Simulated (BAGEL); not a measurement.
**A workflow on C3H12AlN (SMILES C[N+](C)(C)[AlH3-])**

Aim: the energy (HF/def2-SVP), then the energy (NEVPT2(2,2)/def2-SVP) of C3H12AlN. 

The results are computed with BAGEL 1.2.2.

## 1. Starting point

The species is C3H12AlN (17 atoms), meant as a singlet with charge 0. SMILES: `C[N+](C)(C)[AlH3-]`. The C3–H10 distance was set to 2.071 Å, away from the relaxed value. At this shape a bond of the SMILES string is far longer than usual.

Bond lengths: C1–N2 1.467 Å, N2–C3 1.467 Å, N2–C4 1.467 Å, N2–Al5 2.053 Å, C1–H6 1.090 Å, C1–H7 1.096 Å, C1–H8 1.090 Å, C3–H9 1.090 Å, C3–H11 1.096 Å, C4–H12 1.090 Å, C4–H13 1.096 Å, C4–H14 1.090 Å, Al5–H15 1.606 Å, Al5–H16 1.606 Å, Al5–H17 1.606 Å. Some angles: C1–N2–C3 110.1°, C1–N2–C4 110.1°, C1–N2–Al5 108.8°, C3–N2–C4 110.1°, C3–N2–Al5 108.8°, C4–N2–Al5 108.8°, N2–C1–H6 109.2°, N2–C1–H7 110.6°, N2–C1–H8 109.2°, N2–C3–H9 109.2°.

## 2. The energy at HF/def2-SVP (density fitting with svp-jkfit) (run 1)

File input.json:

```json
{ "bagel" : [

{
  "title" : "molecule",
  "basis" : "svp",
  "df_basis" : "svp-jkfit",
  "angstrom" : true,
  "geometry" : [
    { "atom" : "C", "xyz" : [      -0.285636,      -0.638913,      -1.382983 ] },
    { "atom" : "N", "xyz" : [       0.215934,      -1.013303,      -0.056093 ] },
    { "atom" : "C", "xyz" : [       1.498824,      -0.350843,       0.204177 ] },
    { "atom" : "C", "xyz" : [       0.372764,      -2.469333,       0.032097 ] },
    { "atom" : "Al", "xyz" : [      -1.141716,      -0.406673,       1.359767 ] },
    { "atom" : "H", "xyz" : [      -0.419896,       0.442077,      -1.424213 ] },
    { "atom" : "H", "xyz" : [       0.417834,      -0.950083,      -2.163873 ] },
    { "atom" : "H", "xyz" : [      -1.250266,      -1.118173,      -1.550573 ] },
    { "atom" : "H", "xyz" : [       1.845624,      -0.619313,       1.202137 ] },
    { "atom" : "H", "xyz" : [       1.236220,       1.701960,       0.121050 ] },
    { "atom" : "H", "xyz" : [       2.247484,      -0.653953,      -0.536863 ] },
    { "atom" : "H", "xyz" : [       0.721074,      -2.733143,       1.030777 ] },
    { "atom" : "H", "xyz" : [       1.093654,      -2.826053,      -0.712593 ] },
    { "atom" : "H", "xyz" : [      -0.592676,      -2.945623,      -0.139153 ] },
    { "atom" : "H", "xyz" : [      -1.146526,       1.173777,       1.075407 ] },
    { "atom" : "H", "xyz" : [      -2.427666,      -1.241203,       0.881607 ] },
    { "atom" : "H", "xyz" : [      -0.394726,      -0.909653,       2.689327 ] }
  ]
},

{
  "title" : "hf"
},

{
  "title" : "print",
  "file" : "orbitals.molden",
  "orbitals" : true
}

]}
```

Run with:

```console
$ BAGEL_NUM_THREADS=1 BAGEL input.json > input.out
```

What it wrote:

```text
* using 1 threads per process

  ===============================================================
  ===============================================================

  *** Geometry ***

  { "atom" : "C", "xyz" : [     -0.539774,     -1.207371,     -2.613459 ] },
  { "atom" : "N", "xyz" : [      0.408056,     -1.914865,     -0.106000 ] },
  { "atom" : "C", "xyz" : [      2.832367,     -0.662997,      0.385839 ] },
  { "atom" : "C", "xyz" : [      0.704422,     -4.666363,      0.060655 ] },
  { "atom" : "Al", "xyz" : [     -2.157531,     -0.768501,      2.569587 ] },
  { "atom" : "H", "xyz" : [     -0.793488,      0.835404,     -2.691373 ] },
  { "atom" : "H", "xyz" : [      0.789592,     -1.795397,     -4.089127 ] },
  { "atom" : "H", "xyz" : [     -2.362660,     -2.113041,     -2.930158 ] },
  { "atom" : "H", "xyz" : [      3.487724,     -1.170332,      2.271710 ] },
  { "atom" : "H", "xyz" : [      2.336117,      3.216238,      0.228751 ] },
  { "atom" : "H", "xyz" : [      4.247129,     -1.235792,     -1.014524 ] },
  { "atom" : "H", "xyz" : [      1.362632,     -5.164892,      1.947886 ] },
  { "atom" : "H", "xyz" : [      2.066707,     -5.340466,     -1.346606 ] },
  { "atom" : "H", "xyz" : [     -1.119995,     -5.566421,     -0.262961 ] },
  { "atom" : "H", "xyz" : [     -2.166620,      2.218117,      2.032225 ] },
  { "atom" : "H", "xyz" : [     -4.587624,     -2.345534,      1.665996 ] },
  { "atom" : "H", "xyz" : [     -0.745924,     -1.718995,      5.082091 ] },

  Number of auxiliary basis functions:      646

  Since a DF basis is specified, we compute 2- and 3-index integrals:
    o Being stored without compression. Storage requirement is 0.093 GB

  Number of basis functions:      134
  Number of electrons      :       50

    * METHOD: MOLECULE                             0.61

  *** RHF ***

  === Nuclear Repulsion ===
   250.5861417408

      * DIIS with orbital gradients will be used.

  === RHF iteration (svp) ===
      0       -416.41496880          0.00978141           0.19
      1       -416.55180558          0.00492243           0.19
      2       -416.57650063          0.00152653           0.19
      3       -416.58018998          0.00034752           0.19
      4       -416.58036737          0.00008701           0.19
      5       -416.58039306          0.00003031           0.19
      6       -416.58039618          0.00000986           0.19
      7       -416.58039647          0.00000254           0.19
      8       -416.58039648          0.00000093           0.19
      9       -416.58039648          0.00000030           0.19
     10       -416.58039648          0.00000010           0.19
     11       -416.58039648          0.00000004           0.19
     12       -416.58039648          0.00000001           0.19
     13       -416.58039648          0.00000000           0.19
    * SCF iteration converged.

    * Permanent dipole moment:
           (   -1.422822,     1.017405,     1.526297) a.u.

    * METHOD: HF                                   3.08

    * METHOD: PRINT                                0.04

  ===============================================================
```

Run time: 3.9 s. Hardware: 1 thread of Arm Neoverse V1, shared host; peak memory 0.27 GiB.

## 3. A single-point energy at NEVPT2(2,2)/def2-SVP (density fitting with svp-jkfit) (run 2)

File job.json:

```json
{ "bagel": [

{
  "title": "molecule",
  "basis": "svp",
  "df_basis": "svp-jkfit",
  "angstrom": true,
  "geometry": [
    { "atom": "C", "xyz": [   -0.285636,   -0.638913,   -1.382983 ] },
    { "atom": "N", "xyz": [    0.215934,   -1.013303,   -0.056093 ] },
    { "atom": "C", "xyz": [    1.498824,   -0.350843,    0.204177 ] },
    { "atom": "C", "xyz": [    0.372764,   -2.469333,    0.032097 ] },
    { "atom": "Al", "xyz": [   -1.141716,   -0.406673,    1.359767 ] },
    { "atom": "H", "xyz": [   -0.419896,    0.442077,   -1.424213 ] },
    { "atom": "H", "xyz": [    0.417834,   -0.950083,   -2.163873 ] },
    { "atom": "H", "xyz": [   -1.250266,   -1.118173,   -1.550573 ] },
    { "atom": "H", "xyz": [    1.845624,   -0.619313,    1.202137 ] },
    { "atom": "H", "xyz": [    1.236220,    1.701960,    0.121050 ] },
    { "atom": "H", "xyz": [    2.247484,   -0.653953,   -0.536863 ] },
    { "atom": "H", "xyz": [    0.721074,   -2.733143,    1.030777 ] },
    { "atom": "H", "xyz": [    1.093654,   -2.826053,   -0.712593 ] },
    { "atom": "H", "xyz": [   -0.592676,   -2.945623,   -0.139153 ] },
    { "atom": "H", "xyz": [   -1.146526,    1.173777,    1.075407 ] },
    { "atom": "H", "xyz": [   -2.427666,   -1.241203,    0.881607 ] },
    { "atom": "H", "xyz": [   -0.394726,   -0.909653,    2.689327 ] }
  ]
},
{
  "title": "hf"
},
{
  "title": "nevpt2",
  "nstate": 1,
  "nact": 2,
  "nclosed": 24,
  "active": [23, 26],
  "maxiter": 200,
  "natocc": true,
  "ncore": 9
},
{
  "title": "print",
  "file": "orbitals.molden",
  "orbitals": true
}

]}
```

Run with:

```console
$ BAGEL_NUM_THREADS=1 BAGEL job.json > job.out
```

What it wrote:

```text
* using 1 threads per process

  ===============================================================
  ===============================================================

  *** Geometry ***

  { "atom" : "C", "xyz" : [     -0.539774,     -1.207371,     -2.613459 ] },
  { "atom" : "N", "xyz" : [      0.408056,     -1.914865,     -0.106000 ] },
  { "atom" : "C", "xyz" : [      2.832367,     -0.662997,      0.385839 ] },
[... 13 lines of this table left out ...]
  { "atom" : "H", "xyz" : [     -0.745924,     -1.718995,      5.082091 ] },

  Number of auxiliary basis functions:      646

  Since a DF basis is specified, we compute 2- and 3-index integrals:
    o Being stored without compression. Storage requirement is 0.093 GB

  Number of basis functions:      134
  Number of electrons      :       50

    * METHOD: MOLECULE                             0.61

  *** RHF ***

[... 11 lines left out ...]
    * SCF iteration converged.
[... 1 line left out ...]
    * Permanent dipole moment:
[... 22 lines left out ...]
      0  0      -416.59154424     1.22e-03      0.05

      1  0      -416.62924612     1.97e-03      0.95
[... 17 lines of this table left out ...]
     10  0      -416.64107445     7.86e-09      0.82

    * Second-order optimization converged. *

     guess   0:   closed 1.                   open ..

  === FCI iteration ===

      0  0      -416.57549457     8.81e-02      0.00
      1  0      -416.64106234     1.15e-03      0.00
      2  0 *    -416.64107445     3.78e-16      0.00

     * ci vector, state   0, <S^2> = 0.0000
       2.     0.9372104058
       .2    -0.3487644696

  === DF-NEVPT2 calculation ===

    * 3-index integral transformation done
    * assembly done

      NEVPT2 correlation energy:   -0.6715566267      0.77

          (+0)     -0.6215115166
          (+0)'    -0.0117049903
          (+1)     -0.0089139107
          (+1)'    -0.0000000000
          (+2)     -0.0002309932
          (-1)     -0.0268403874
          (-1)'     0.0000000000
          (-2)     -0.0023548284

      NEVPT2 total energy:       -417.3126310802

    * METHOD: NEVPT2                              11.69

    * METHOD: PRINT                                0.04

  ===============================================================
```

Wall time 16 s (1 thread of Arm Neoverse V1, shared host); peak memory 0.27 GiB.

## 4. What came out

| quantity | value |
| --- | --- |
| run 1, HF/def2-SVP: total energy | -416.58040 Eh |
| run 1, HF/def2-SVP: dipole moment | 5.90 D |
| run 1, HF/def2-SVP: HOMO energy | -10.01 eV |
| run 1, HF/def2-SVP: LUMO energy | 1.03 eV |
| run 1, HF/def2-SVP: HOMO–LUMO gap | 11.05 eV |
| run 2, NEVPT2(2,2)/def2-SVP: total energy | -417.31263 Eh |
